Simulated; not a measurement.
# CaC₂: a line through a two-coordinate scan

Program: an electronic-structure code. Level of theory: DFT r2SCAN, scalar-relativistic, plane waves, PAW. These are calculated values, not measurements.

## Step 1: Starting point

Symmetry: I4/mmm, No. 139, tetragonal system. The conventional cell has a = 3.867 Å, b = 3.867 Å, c = 6.392 Å, α = 90.00°, β = 90.00°, γ = 90.00°. Ca (site symmetry 4/mmm) is surrounded by 10 C at 2.57 to 2.80 Å. Around C (site symmetry 4mm) lie 1 C at 1.25 Å.

As a file:

```
CELL_PARAMETERS angstrom
-1.93339 1.93339 3.19624
1.93339 -1.93339 3.19624
1.93339 1.93339 -3.19624
ATOMIC_POSITIONS crystal
Ca 0.00000 0.00000 0.00000
C 0.59791 0.59791 0.00000
C 0.40209 0.40209 0.00000
```

It goes back to a database entry, which need not be the stable form.

It is the result of an earlier relaxation at this level (volume 15.93 Å³/atom; gap on the mesh: 1.66 eV).

## Step 2: What is varied

The energy is mapped over volume and the cell's shape.

First coordinate, volume per atom: 7 values from 14.66 to 17.20 Å³. Second coordinate, c/a of the conventional cell: 7 values from 1.526 to 1.791.

Nothing else is relaxed (fractional coordinates fixed). Energies count from the relaxed crystal. Points are written as (first, second).

## Step 3: Point (14.66 Å³, 1.567)

Input file input.yaml:

```yaml
crystal:
  lattice:
    - [-1.9142265537, 1.9142265537, 2.9997844323]
    - [1.9142265537, -1.9142265537, 2.9997844323]
    - [1.9142265537, 1.9142265537, -2.9997844323]
  atoms:
    - { symbol: Ca, position: [0.0, 0.0, 0.0] }
    - { symbol: C, position: [0.5979128859, 0.5979128859, 0.0] }
    - { symbol: C, position: [0.4020871141, 0.4020871141, 0.0] }
basis:
  ecutwfc: 520.0
kpoints:
  mp_grid: { grid: [12, 12, 12] }
hamiltonian:
  xc: r2scan
scf:
  occupations: { method: gaussian, width: 0.05 }
output:
  forces: true
  stress: true
  eigenvalues: true
  write_density: true
  write_potential: true
  elf: true
  volumetric_format: npy
```

On the command line:

```bash
> dft run input.yaml --threads 1 --pin off --max-ram 2048MiB --backend cpu --events-out ev --progress --plain --runs-dir out
```

Q: Estimate wall time and peak memory on 1 thread of Arm Neoverse V1, shared host.

About 19 s, with a peak of 0.52 GiB.
